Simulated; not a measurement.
# Na4H: what a guessed cell relaxes into, part 3 of 4

Where does this trial cell of Na4H go when cell and atoms are let free?

DFT PBE, scalar-relativistic, plane waves, PAW. The steps go on from the part before.

**4. Relaxation on the finer mesh**

The end of the coarse run is made exact in the group found at a tolerance of 0.06 Å and reduced to its primitive cell.

input.yaml reads:

```yaml
crystal:
  lattice:
    - [4.740006456, 0.0, 0.0]
    - [0.0, 4.740006456, 0.0]
    - [0.0, 0.0, 13.284475722]
  atoms:
    - { symbol: Na, position: [0.0, 0.0, 0.0] }
    - { symbol: Na, position: [0.5, 0.5, 0.0] }
    - { symbol: Na, position: [0.0, 0.5, 0.4683617866] }
    - { symbol: Na, position: [0.5, 0.0, 0.5316382134] }
    - { symbol: Na, position: [0.0, 0.0, 0.264676582] }
    - { symbol: Na, position: [0.5, 0.5, 0.264676582] }
    - { symbol: Na, position: [0.5, 0.5, 0.735323418] }
    - { symbol: Na, position: [0.0, 0.0, 0.735323418] }
    - { symbol: H, position: [0.0, 0.5, 0.2975431452] }
    - { symbol: H, position: [0.5, 0.0, 0.7024568548] }
basis:
  ecutwfc: 420
kpoints:
  mp_grid: { grid: [8, 8, 4] }
hamiltonian:
  xc: pbe
scf:
  occupations: { method: gaussian, width: 0.1 }
output:
  forces: true
  stress: true
  eigenvalues: true
  write_density: true
  write_potential: true
  elf: true
  volumetric_format: npy
relax:
  adjacent_minimum: "off"
  f_tol: 0.01
  max_steps: 80
  cell: { stress_tol: 0.05 }
```

Command:

```
$ dft run input.yaml --threads 1 --pin off --max-ram 2560MiB --backend cpu --events-out ev --progress --plain --runs-dir out
```

The program printed:

```text
Warning: RAYON_NUM_THREADS=1 ignored (pool sized by the plan → 1); use --threads N
Engine: dft, x86_64-unknown-linux-gnu
Pseudopotentials: kind: paw
Pseudopotential: Na, paw, valence charge 9, recommended cutoff 420 eV (normal), Na.paw
Pseudopotential: H, paw, valence charge 1, recommended cutoff 420 eV (normal), H.paw
Functional definition: PBE
  parameter kappa = 0.804
  parameter beta = 0.06672455060314922
  exchange = pbe_x(kappa = kappa, mu = beta*pi^2/3)
  correlation = pbe_c(beta = beta)
Crystal: 10 atoms, lattice volume = 298.471 Å³
Basis set: ecut = 420 eV, 5845 PW (Γ), exchange–correlation on 64×64×180 points (8 copies of the dense FFT grid, shifted against one another)
Bands: 47, of which v1, the nominal top of the filled ones, is band 37 counted from 1 (36 counted from 0)
Symmetry: 16 space group operations
Space group: P4/nmm (ITA 129), of the structure as read, at distance tolerance 6.7e-5 Å
k-points: 45 of 256
Non-local potential: Na, projectors of the file, l = 0: 3, l = 1: 2, l = 2: 1
Non-local potential: H, projectors of the file, l = 0: 2, l = 1: 1
PAW form: soft (Blöchl's): semilocal exchange-correlation on the pseudo side does not see the compensation charge
PAW one-centre angular grid: Na, 110 points (default); XC on 64 Gauss nodes
PAW one-centre angular grid: H, 110 points (default); XC on 64 Gauss nodes
Initial density: superposition of atomic densities (neutral atoms: chi_scale 0, normalization atom), corrected by the library's trained network
Initial wavefunctions: pseudopotential atomic-orbital guess
Functional: x = pbe(κ = 0.804, μ = 0.2195149727645171), c = pbe(β = 0.06672455060314922)
SCF iter   1: F=—  HF=-11922.499895 eV  |F-HF|=—  |Δ(HF+E_count)|=         —  Δρ=1.84e-3  dr2=2.02e-1  ethr=1.77e-3  ⟨swp⟩=10.6  Hψ=9161  notcnv=0  defer=6
preconditioner: auto → Kerker (q_TF=auto, 2.162 Å⁻¹)  [metal: Δε(μ)=0.007 eV  Ē_g=4.388 eV  σ=0.100 eV  W_gap=0.04  n_scr=56 (ndim 8)  ℏωp=6.8 eV  f_vac=0.000  D(μ)=1.64/eV (n_scr^D=4)]
SCF iter   2: F=—  HF=-11922.489121 eV  |F-HF|=—  |Δ(HF+E_count)|=   1.08e-2  Δρ=1.39e-3  dr2=1.26e-1  ethr=2.73e-4  ⟨swp⟩=1.0  Hψ=2475  notcnv=0  defer=6
SCF iter   3: F=—  HF=-11922.479492 eV  |F-HF|=—  |Δ(HF+E_count)|=   9.63e-3  Δρ=9.58e-4  dr2=2.32e-2  ethr=1.71e-4  ⟨swp⟩=1.0  Hψ=1956  notcnv=0  defer=6
SCF iter   4: F=—  HF=-11922.476522 eV  |F-HF|=—  |Δ(HF+E_count)|=   2.97e-3  Δρ=4.12e-4  dr2=5.22e-4  ethr=3.14e-5  ⟨swp⟩=1.6  Hψ=2004  notcnv=0  defer=6
SCF iter   5: F=—  HF=-11922.476555 eV  |F-HF|=—  |Δ(HF+E_count)|=   3.31e-5  Δρ=2.74e-4  dr2=1.45e-4  ethr=7.05e-7  ⟨swp⟩=2.0  Hψ=3618  notcnv=0  defer=6
SCF iter   6: F=—  HF=-11922.476485 eV  |F-HF|=—  |Δ(HF+E_count)|=   6.99e-5  Δρ=6.60e-5  dr2=2.29e-5  ethr=1.96e-7  ⟨swp⟩=2.0  Hψ=3430  notcnv=0  defer=6
SCF iter   7: F=—  HF=-11922.476924 eV  |F-HF|=—  |Δ(HF+E_count)|=   4.39e-4  Δρ=2.53e-5  dr2=2.41e-6  ethr=3.09e-8  ⟨swp⟩=2.0  Hψ=3480  notcnv=0  defer=40
SCF iter   8: F=—  HF=-11922.476923 eV  |F-HF|=—  |Δ(HF+E_count)|=   4.76e-7  Δρ=7.29e-6  dr2=3.31e-7  ethr=3.25e-9  ⟨swp⟩=2.0  Hψ=3440  notcnv=0  defer=40
SCF iter   9: F=-11922.476923 eV  HF=-11922.476923 eV  |F-HF|=6.94e-9  |Δ(HF+E_count)|=   2.53e-8  Δρ=1.70e-6  dr2=2.73e-8  ethr=1.35e-10  ⟨swp⟩=14.2  Hψ=13352  notcnv=0
SCF 1 converged in 9 iterations: F = -11922.476923 eV  dr2 = 2.73e-8
relax step   1: F+E_penalty+E_count = -11922.47692335 eV  Δ(F+E_penalty+E_count) = +0.000e0 eV  max|allowed force component| = 4.403e-2 eV/Å  Δτ_max = 0.0000 Å  P = -0.021 GPa  Ω = 298.471 Å³  (9 SCF iters, dr2 threshold 1.00e-7 eV, accepted)
Crystal: 10 atoms, lattice volume = 298.187 Å³
Basis set: ecut = 420 eV, 5821 PW (Γ), exchange–correlation on 64×64×180 points (8 copies of the dense FFT grid, shifted against one another)
Initial density: handed on by an earlier stage of this run
Initial wavefunctions: those handed on with the density
iter 1 solved again at ethr=9.76e-6 eV; its pass at ethr=3.10e-3 eV (dr2=7.22e-3 eV) is discarded
SCF iter   1: F=—  HF=-11922.479724 eV  |F-HF|=—  |Δ(HF+E_count)|=         —  Δρ=1.05e-3  dr2=8.39e-3  ethr=9.76e-6  ⟨swp⟩=3.0  Hψ=10067  notcnv=0
preconditioner: auto → Kerker (q_TF=auto, 2.163 Å⁻¹)  [metal: Δε(μ)=0.028 eV  Ē_g=4.404 eV  σ=0.100 eV  W_gap=0.16  n_scr=56 (ndim 8)  ℏωp=6.8 eV  f_vac=0.000  D(μ)=1.48/eV (n_scr^D=2)]
SCF iter   2: F=—  HF=-11922.479266 eV  |F-HF|=—  |Δ(HF+E_count)|=   4.58e-4  Δρ=6.21e-4  dr2=4.93e-3  ethr=9.76e-6  ⟨swp⟩=1.0  Hψ=2115  notcnv=0
SCF iter   3: F=—  HF=-11922.478677 eV  |F-HF|=—  |Δ(HF+E_count)|=   5.89e-4  Δρ=1.58e-4  dr2=4.27e-4  ethr=6.66e-6  ⟨swp⟩=2.0  Hψ=2205  notcnv=0
SCF iter   4: F=—  HF=-11922.478655 eV  |F-HF|=—  |Δ(HF+E_count)|=   2.14e-5  Δρ=8.41e-5  dr2=2.26e-5  ethr=5.77e-7  ⟨swp⟩=1.0  Hψ=2118  notcnv=0
SCF iter   5: F=—  HF=-11922.479327 eV  |F-HF|=—  |Δ(HF+E_count)|=   6.72e-4  Δρ=1.98e-5  dr2=3.25e-6  ethr=3.05e-8  ⟨swp⟩=2.0  Hψ=3507  notcnv=0
SCF iter   6: F=—  HF=-11922.479327 eV  |F-HF|=—  |Δ(HF+E_count)|=   3.20e-7  Δρ=7.33e-6  dr2=3.39e-7  ethr=4.39e-9  ⟨swp⟩=2.0  Hψ=2269  notcnv=0
SCF iter   7: F=-11922.479327 eV  HF=-11922.479327 eV  |F-HF|=1.24e-8  |Δ(HF+E_count)|=   1.04e-8  Δρ=2.21e-6  dr2=2.89e-8  ethr=1.64e-10  ⟨swp⟩=9.2  Hψ=11897  notcnv=0
SCF 2 converged in 7 iterations: F = -11922.479327 eV  dr2 = 2.89e-8
relax step   2: F+E_penalty+E_count = -11922.47932672 eV  Δ(F+E_penalty+E_count) = -2.403e-3 eV  max|allowed force component| = 3.388e-2 eV/Å  Δτ_max = 0.0503 Å  P = +0.026 GPa  Ω = 298.187 Å³  energy of the carried Pulay correction = +2.483e-5 eV  (7 SCF iters, dr2 threshold 1.21e-7 eV, accepted)
Crystal: 10 atoms, lattice volume = 297.577 Å³
Basis set: ecut = 420 eV, 5797 PW (Γ), exchange–correlation on 64×64×180 points (8 copies of the dense FFT grid, shifted against one another)
iter 1 solved again at ethr=1.91e-5 eV; its pass at ethr=3.10e-3 eV (dr2=1.41e-2 eV) is discarded
SCF iter   1: F=—  HF=-11922.484513 eV  |F-HF|=—  |Δ(HF+E_count)|=         —  Δρ=1.53e-3  dr2=1.83e-2  ethr=1.91e-5  ⟨swp⟩=2.0  Hψ=8563  notcnv=0
eigensolver tolerance schedule calibrated: the retry pair's looser diagonalisation under-reported the residual by θ = 0.23 (0.10/decade); ethr = c·dr2/N_el runs at the constant in force after the calibration composes with the one it found (an armed cap, an earlier calibration), c = 9.6e-2
preconditioner: auto → Kerker (q_TF=auto, 2.164 Å⁻¹)  [metal: Δε(μ)=0.036 eV  Ē_g=4.403 eV  σ=0.100 eV  W_gap=0.20  n_scr=56 (ndim 8)  ℏωp=6.8 eV  f_vac=0.000  D(μ)=1.59/eV (n_scr^D=4)]
SCF iter   2: F=—  HF=-11922.483339 eV  |F-HF|=—  |Δ(HF+E_count)|=   1.17e-3  Δρ=9.31e-4  dr2=9.95e-3  ethr=1.91e-5  ⟨swp⟩=1.0  Hψ=2115  notcnv=0
SCF iter   3: F=—  HF=-11922.481963 eV  |F-HF|=—  |Δ(HF+E_count)|=   1.38e-3  Δρ=2.33e-4  dr2=3.63e-4  ethr=1.29e-5  ⟨swp⟩=2.0  Hψ=2265  notcnv=0
SCF iter   4: F=—  HF=-11922.481973 eV  |F-HF|=—  |Δ(HF+E_count)|=   1.04e-5  Δρ=5.89e-5  dr2=3.29e-5  ethr=4.71e-7  ⟨swp⟩=1.1  Hψ=2119  notcnv=0
SCF iter   5: F=—  HF=-11922.482364 eV  |F-HF|=—  |Δ(HF+E_count)|=   3.91e-4  Δρ=2.73e-5  dr2=2.97e-6  ethr=4.27e-8  ⟨swp⟩=2.0  Hψ=3506  notcnv=0
SCF iter   6: F=—  HF=-11922.482365 eV  |F-HF|=—  |Δ(HF+E_count)|=   1.14e-6  Δρ=9.00e-6  dr2=6.57e-7  ethr=3.85e-9  ⟨swp⟩=2.0  Hψ=2607  notcnv=0
SCF iter   7: F=—  HF=-11922.482365 eV  |F-HF|=—  |Δ(HF+E_count)|=   1.14e-7  Δρ=2.90e-6  dr2=7.53e-8  ethr=8.52e-10  ⟨swp⟩=2.0  Hψ=2337  notcnv=0
SCF iter   8: F=-11922.482365 eV  HF=-11922.482365 eV  |F-HF|=3.86e-9  |Δ(HF+E_count)|=   3.47e-9  Δρ=1.72e-6  dr2=5.90e-9  ethr=9.30e-11  ⟨swp⟩=9.0  Hψ=11361  notcnv=0
the search or the solves at the SCF's close seem to have found levels that the self-consistency loop had missed (the run counts 1). By its estimate they hold under 1e-12 electrons; where the run keeps them, the occupations were computed again with them
SCF 3 converged in 8 iterations: F = -11922.482365 eV  dr2 = 5.90e-9
relax step   3: F+E_penalty+E_count = -11922.48236529 eV  Δ(F+E_penalty+E_count) = -3.039e-3 eV  max|allowed force component| = 5.459e-3 eV/Å  Δτ_max = 0.0635 Å  P = +0.050 GPa  Ω = 297.577 Å³  energy of the carried Pulay correction = +7.817e-5 eV  (8 SCF iters, dr2 threshold 7.17e-8 eV, accepted)
Crystal: 10 atoms, lattice volume = 298.191 Å³
iter 1 solved again at ethr=6.77e-7 eV; its pass at ethr=3.10e-3 eV (dr2=5.01e-4 eV) is discarded
SCF iter   1: F=—  HF=-11922.482126 eV  |F-HF|=—  |Δ(HF+E_count)|=         —  Δρ=1.99e-4  dr2=4.85e-4  ethr=6.77e-7  ⟨swp⟩=2.0  Hψ=7898  notcnv=0
preconditioner: auto → Kerker (q_TF=auto, 2.163 Å⁻¹)  [metal: Δε(μ)=0.035 eV  Ē_g=4.390 eV  σ=0.100 eV  W_gap=0.20  n_scr=56 (ndim 8)  ℏωp=6.8 eV  f_vac=0.000  D(μ)=1.45/eV (n_scr^D=2)]
SCF iter   2: F=—  HF=-11922.482103 eV  |F-HF|=—  |Δ(HF+E_count)|=   2.25e-5  Δρ=1.21e-4  dr2=2.74e-4  ethr=6.55e-7  ⟨swp⟩=1.0  Hψ=2115  notcnv=0
SCF iter   3: F=—  HF=-11922.482066 eV  |F-HF|=—  |Δ(HF+E_count)|=   3.67e-5  Δρ=3.43e-5  dr2=1.11e-5  ethr=3.71e-7  ⟨swp⟩=2.0  Hψ=2234  notcnv=0
SCF iter   4: F=—  HF=-11922.482463 eV  |F-HF|=—  |Δ(HF+E_count)|=   3.96e-4  Δρ=1.14e-5  dr2=1.05e-6  ethr=1.51e-8  ⟨swp⟩=2.0  Hψ=2793  notcnv=0
SCF iter   5: F=—  HF=-11922.482525 eV  |F-HF|=—  |Δ(HF+E_count)|=   6.23e-5  Δρ=3.97e-6  dr2=7.58e-8  ethr=1.42e-9  ⟨swp⟩=2.6  Hψ=3716  notcnv=0
SCF iter   6: F=—  HF=-11922.482525 eV  |F-HF|=—  |Δ(HF+E_count)|=   1.67e-8  Δρ=1.46e-6  dr2=2.18e-8  ethr=1.48e-11  ⟨swp⟩=8.2  Hψ=10347  notcnv=0
SCF iter   7: F=-11922.482525 eV  HF=-11922.482525 eV  |F-HF|=8.84e-10  |Δ(HF+E_count)|=   3.03e-9  Δρ=4.45e-7  dr2=2.37e-9  ethr=1.48e-11  ⟨swp⟩=6.2  Hψ=8935  notcnv=0
SCF 4 converged in 7 iterations: F = -11922.482525 eV  dr2 = 2.37e-9
relax step   4: F+E_penalty+E_count = -11922.48252505 eV  Δ(F+E_penalty+E_count) = -1.598e-4 eV  max|allowed force component| = 2.824e-3 eV/Å  Δτ_max = 0.0079 Å  P = +0.027 GPa  Ω = 298.191 Å³  energy of the carried Pulay correction = +2.442e-5 eV  (7 SCF iters, dr2 threshold 1.10e-8 eV, accepted)
Initial wavefunctions: pseudopotential atomic-orbital guess (no wavefunctions were taken with the density)
iter 1 solved again at ethr=8.23e-8 eV; its pass at ethr=3.10e-3 eV (dr2=6.09e-5 eV) is discarded
SCF iter   1: F=—  HF=-11922.481073 eV  |F-HF|=—  |Δ(HF+E_count)|=         —  Δρ=1.32e-4  dr2=1.38e-6  ethr=8.23e-8  ⟨swp⟩=3.7  Hψ=15051  notcnv=0
preconditioner: auto → Kerker (q_TF=auto, 2.163 Å⁻¹)  [metal: Δε(μ)=0.031 eV  Ē_g=4.392 eV  σ=0.100 eV  W_gap=0.17  n_scr=56 (ndim 8)  ℏωp=6.8 eV  f_vac=0.000  D(μ)=1.47/eV (n_scr^D=2)]
SCF iter   2: F=—  HF=-11922.482290 eV  |F-HF|=—  |Δ(HF+E_count)|=   1.22e-3  Δρ=6.66e-5  dr2=2.85e-7  ethr=1.87e-9  ⟨swp⟩=2.0  Hψ=3715  notcnv=0
SCF iter   3: F=—  HF=-11922.482500 eV  |F-HF|=—  |Δ(HF+E_count)|=   2.10e-4  Δρ=7.79e-6  dr2=1.07e-8  ethr=3.85e-10  ⟨swp⟩=2.0  Hψ=3434  notcnv=0
SCF iter   4: F=—  HF=-11922.482503 eV  |F-HF|=—  |Δ(HF+E_count)|=   2.72e-6  Δρ=1.08e-6  dr2=3.74e-9  ethr=1.45e-11  ⟨swp⟩=2.0  Hψ=3687  notcnv=0
SCF iter   5: F=—  HF=-11922.482503 eV  |F-HF|=—  |Δ(HF+E_count)|=   3.85e-8  Δρ=3.90e-7  dr2=1.78e-9  ethr=5.05e-12  ⟨swp⟩=2.0  Hψ=2238  notcnv=0
SCF iter   6: F=—  HF=-11922.482503 eV  |F-HF|=—  |Δ(HF+E_count)|=   2.12e-9  Δρ=2.26e-7  dr2=3.07e-10  ethr=2.41e-12  ⟨swp⟩=2.0  Hψ=2310  notcnv=0
SCF iter   7: F=-11922.482503 eV  HF=-11922.482503 eV  |F-HF|=5.46e-12  |Δ(HF+E_count)|=  1.18e-10  Δρ=1.04e-7  dr2=5.08e-11  ethr=1.00e-12  ⟨swp⟩=7.1  Hψ=8448  notcnv=0
SCF 5 converged in 7 iterations: F = -11922.482503 eV  dr2 = 5.08e-11
relax step   5: F+E_penalty+E_count = -11922.48250288 eV  Δ(F+E_penalty+E_count) = +2.217e-5 eV  max|allowed force component| = 2.811e-3 eV/Å  Δτ_max = 0.0000 Å  P = +0.027 GPa  Ω = 298.191 Å³  stress off target by 3.54e-2 GPa  SCF on the basis re-selected at this cell (its energy is not comparable with the rows above)  (7 SCF iters)
basis re-selected at this cell: Δ(F+E_penalty+E_count) = +2.217e-5 eV, ΔP = +0.000 GPa vs the last step (what re-selecting the basis moved, of the pressure what is left beyond the Pulay correction that the steps carried, after the strain that the cell walked since its last selection, with what the two solves' SCF thresholds leave and, on support functions, any second-order correction that the steps lacked; it is no measure of the basis error at this ecutwfc). This SCF's stress stands 3.54e-2 GPa from its target on what of the cell is left free (relax.cell.stress_tol is 5.00e-2 GPa) and its largest allowed force component is 2.81e-3 eV/Å (relax.f_tol is 1.00e-2 eV/Å): within both
SCF converged after 7 iterations
Free energy (F): -11922.482503 eV
Harris-Foulkes:  -11922.482503 eV  (|F-HF|=5.46e-12)
Internal energy: -11922.475144 eV  (E = F + TS)
E sigma→0 (E₀):  -11922.478823 eV
Entropy (-TS):   -0.007359 eV (-0.736 meV/atom)
Fermi energy:    1.707908 eV
--- Per-component energies (eV) ---
  E_band       = -1936.258994
  E_kinetic    = 988.556090
  E_local      = -11757.098336  (includes V_loc(G=0)·N_el)
  E_nonlocal   = 923.656208
  E_hartree    = 4323.544667
  E_xc         = -325.589417
  E_vxc        = -418.461187  (∫ρ·V_xc dr)
  E_paw        = -2106.052092  (= ΣΔE_a)
  E_vpaw       = -319.998831  (= ΣTr[D̂ρ^β])
  E_aug_tail   = -0.002237  (compensation charges beyond the density's cutoff)
  E_ewald      = -3969.490027
  E_smearing   = -0.007359  (= −TS)
  E_closure    = 0.000000  (closes the sum)
  Σ components = -11922.482503   (vs F -11922.482503, Δ=0.00e0)
--- Forces (eV/Å), atoms counted from 1 ---
  atom   1  Na    -0.00000000     0.00000000     0.00000000
  atom   2  Na    -0.00000000     0.00000000    -0.00000000
  atom   3  Na    -0.00000000     0.00000000     0.00251843
  atom   4  Na    -0.00000000     0.00000000    -0.00251843
  atom   5  Na     0.00000000     0.00000000     0.00046689
  atom   6  Na     0.00000000     0.00000000     0.00046689
  atom   7  Na     0.00000000     0.00000000    -0.00046689
  atom   8  Na     0.00000000     0.00000000    -0.00046689
  atom   9  H      0.00000000     0.00000000    -0.00281086
  atom  10  H      0.00000000     0.00000000     0.00281086
  max |Σ_I F_I| component: 4.77e-18 eV/Å
--- Stress (GPa, compression-positive) ---
        0.035444       0.000000       0.000000
        0.000000       0.035444       0.000000
        0.000000       0.000000       0.009220
  P = ⅓ Tr σ = 0.0267 GPa (0.267 kbar)
--- Band table (eV; the first three rows and the last of 45) ---
  k-point 0: bands = ["-51.4889", "-51.4836", "-51.2768", "-51.2768", "-51.2714", "-51.2714", "-51.0472", "-51.0435", "-23.4324", "-23.4324", "-23.4104", "-23.3990", "-23.3854", "-23.3854", "-23.2239", "-23.2239", "-23.2239", "-23.2239", "-23.2159", "-23.2156", "-23.2041", "-23.2036", "-23.1469", "-23.1469", "-23.1469", "-23.1469", "-23.0020", "-23.0020", "-22.9680", "-22.9680", "-22.9362", "-22.9331", "-2.6333", "-2.3311", "-0.6378", "0.5596", "1.4249", "2.7392", "3.2604", "4.7672", "4.7672", "5.2909", "5.5041", "5.5041", "5.6148", "5.6148", "5.7017"]
  k-point 1: bands = ["-51.4889", "-51.4836", "-51.2768", "-51.2768", "-51.2714", "-51.2714", "-51.0472", "-51.0435", "-23.4324", "-23.4324", "-23.4104", "-23.3990", "-23.3854", "-23.3854", "-23.2239", "-23.2239", "-23.2239", "-23.2239", "-23.2161", "-23.2154", "-23.2041", "-23.2036", "-23.1469", "-23.1469", "-23.1469", "-23.1469", "-23.0020", "-23.0020", "-22.9680", "-22.9680", "-22.9362", "-22.9331", "-2.6161", "-2.3598", "-0.5658", "0.4188", "1.4974", "2.6873", "3.4926", "4.8066", "4.8066", "5.0904", "5.2367", "5.2367", "5.2991", "5.8955", "5.9761"]
  k-point 2: bands = ["-51.4889", "-51.4836", "-51.2768", "-51.2768", "-51.2714", "-51.2714", "-51.0472", "-51.0435", "-23.4324", "-23.4324", "-23.4104", "-23.3990", "-23.3854", "-23.3854", "-23.2239", "-23.2239", "-23.2239", "-23.2239", "-23.2162", "-23.2152", "-23.2041", "-23.2036", "-23.1469", "-23.1469", "-23.1469", "-23.1469", "-23.0020", "-23.0020", "-22.9680", "-22.9680", "-22.9362", "-22.9331", "-2.5947", "-2.3924", "-0.4777", "0.2758", "1.5552", "2.6513", "3.8425", "4.5359", "4.8741", "4.8741", "5.0771", "5.0771", "5.3076", "5.9027", "6.2704"]
  k-point 44: bands = ["-51.4862", "-51.4862", "-51.2741", "-51.2741", "-51.2741", "-51.2741", "-51.0453", "-51.0453", "-23.4391", "-23.4391", "-23.4045", "-23.4045", "-23.3809", "-23.3809", "-23.2460", "-23.2460", "-23.2098", "-23.2098", "-23.2095", "-23.2095", "-23.1887", "-23.1887", "-23.1878", "-23.1878", "-23.1259", "-23.1259", "-23.0074", "-23.0074", "-22.9648", "-22.9648", "-22.9342", "-22.9342", "-1.4644", "-1.4644", "1.9648", "1.9648", "2.0624", "2.0624", "2.3055", "2.3055", "2.9288", "2.9288", "3.8226", "3.8226", "3.8932", "3.8932", "3.9595"]
--- Relaxed structure (4 steps of the walk, 4 accepted, 1 SCFs on fresh bases) ---
  F+E_penalty+E_count = -11922.48250288 eV   max|allowed force component| = 2.811e-3 eV/Å   (the final SCF, on the basis selected at the relaxed cell)
  cell:  # Å, volume = 298.1914 Å³
    - [4.747215528729969, 0.0, 0.0]
    - [0.0, 4.747215528729969, 0.0]
    - [0.0, 0.0, 13.23174576778422]
  atoms:
    - { symbol: Na, position: [1.7807971176283734e-35, 1.0951426124452566e-36, -1.0446620625631384e-19] }
    - { symbol: Na, position: [0.5, 0.5, -1.0446620625631384e-19] }
    - { symbol: Na, position: [-3.142583148755953e-36, 0.5, 0.4688273420102055] }
    - { symbol: Na, position: [0.5, -1.5871632064424022e-38, 0.5311726579897944] }
    - { symbol: Na, position: [-1.5554199423135528e-36, 1.1745007727673768e-36, 0.2696091923714993] }
    - { symbol: Na, position: [0.5, 0.5, 0.2696091923714993] }
    - { symbol: Na, position: [0.5, 0.5, 0.7303908076285005] }
    - { symbol: Na, position: [4.634516562811811e-36, -8.094532352856243e-37, 0.7303908076285005] }
    - { symbol: H, position: [-1.7903200968670285e-35, 0.5, 0.2980287793836403] }
    - { symbol: H, position: [0.5, -6.5073691464138425e-37, 0.7019712206163596] }
```

Wall time 1.8 min (1 thread of AMD EPYC 7B13 (Zen 3), shared host); peak memory 0.78 GiB.

Relaxation path:

```csv
step,energy from step 1 (eV/cell),largest force component (eV/Å),pressure (GPa),volume (Å³)
1,0.0000,0.0440,-0.02,298.47
2,-0.0024,0.0339,0.03,298.19
3,-0.0054,0.0055,0.05,297.58
4,-0.0056,0.0028,0.03,298.19
5,-0.0056,0.0028,0.03,298.19
```

Step 1 is the start. Step 5 repeats the geometry before it on a plane-wave basis chosen anew for that cell, so its energy need not be comparable with the rows above.

|  | before | after | change |
| --- | --- | --- | --- |
| a (Å) | 4.740 | 4.747 | +0.2 % |
| b (Å) | 4.740 | 4.747 | +0.2 % |
| c (Å) | 13.284 | 13.232 | -0.4 % |
| volume (Å³/atom) | 29.85 | 29.82 | -0.1 % |
| shortest distance (Å) | 2.269 | 2.260 | -0.4 % |
| space group (0.01 Å) | P4/nmm | P4/nmm | same |

The run keeps the 16 symmetry operations of the start, so it could not have lowered the symmetry.

Density in a lattice plane of the grid's cell (edges 4.75 and 13.23 Å, at 0.000 of the third edge), which holds Na and H.

Ten even steps from ' ' (0.01 e/Å³) to '@' (20.72 e/Å³):
```
                
                
                
                
##              
==              
                
                
        ##      
        ==      
                
                
                
==              
##              
                
                
                
                
@@..          ..
```
Columns run along the first of these edges and rows up along the second, over one cell in 8 and 20 even steps from the bottom left corner. Atoms in the plane (fractional): Na at (0.00, 1.00), Na at (0.50, 0.53), Na at (1.00, 0.27), Na at (0.00, 0.73), H at (0.50, 0.70).

ELF in the same plane.

Ten even steps from '0' (0.02) to '9' (1.00):
```
51044401
00222220
12100012
10024200
35099905
54099904
00289820
21001001
64053504
76045406
66300036
23565653
00167610
55057505
35057505
10167610
12677762
01567651
51056501
16045406
```
Columns run along the first of these edges and rows up along the second, over one cell in 8 and 20 even steps from the bottom left corner. Atoms in the plane (fractional): Na at (0.00, 1.00), Na at (0.50, 0.53), Na at (1.00, 0.27), Na at (0.00, 0.73), H at (0.50, 0.70).

Both are smooth fields of the valence electrons: close to the nuclei they are not physical.

Outside the cores ELF peaks at 1.00 at H; 0.79 between the atoms, 2.5 Å from Na.

(Part 3 of 4 ends here.)
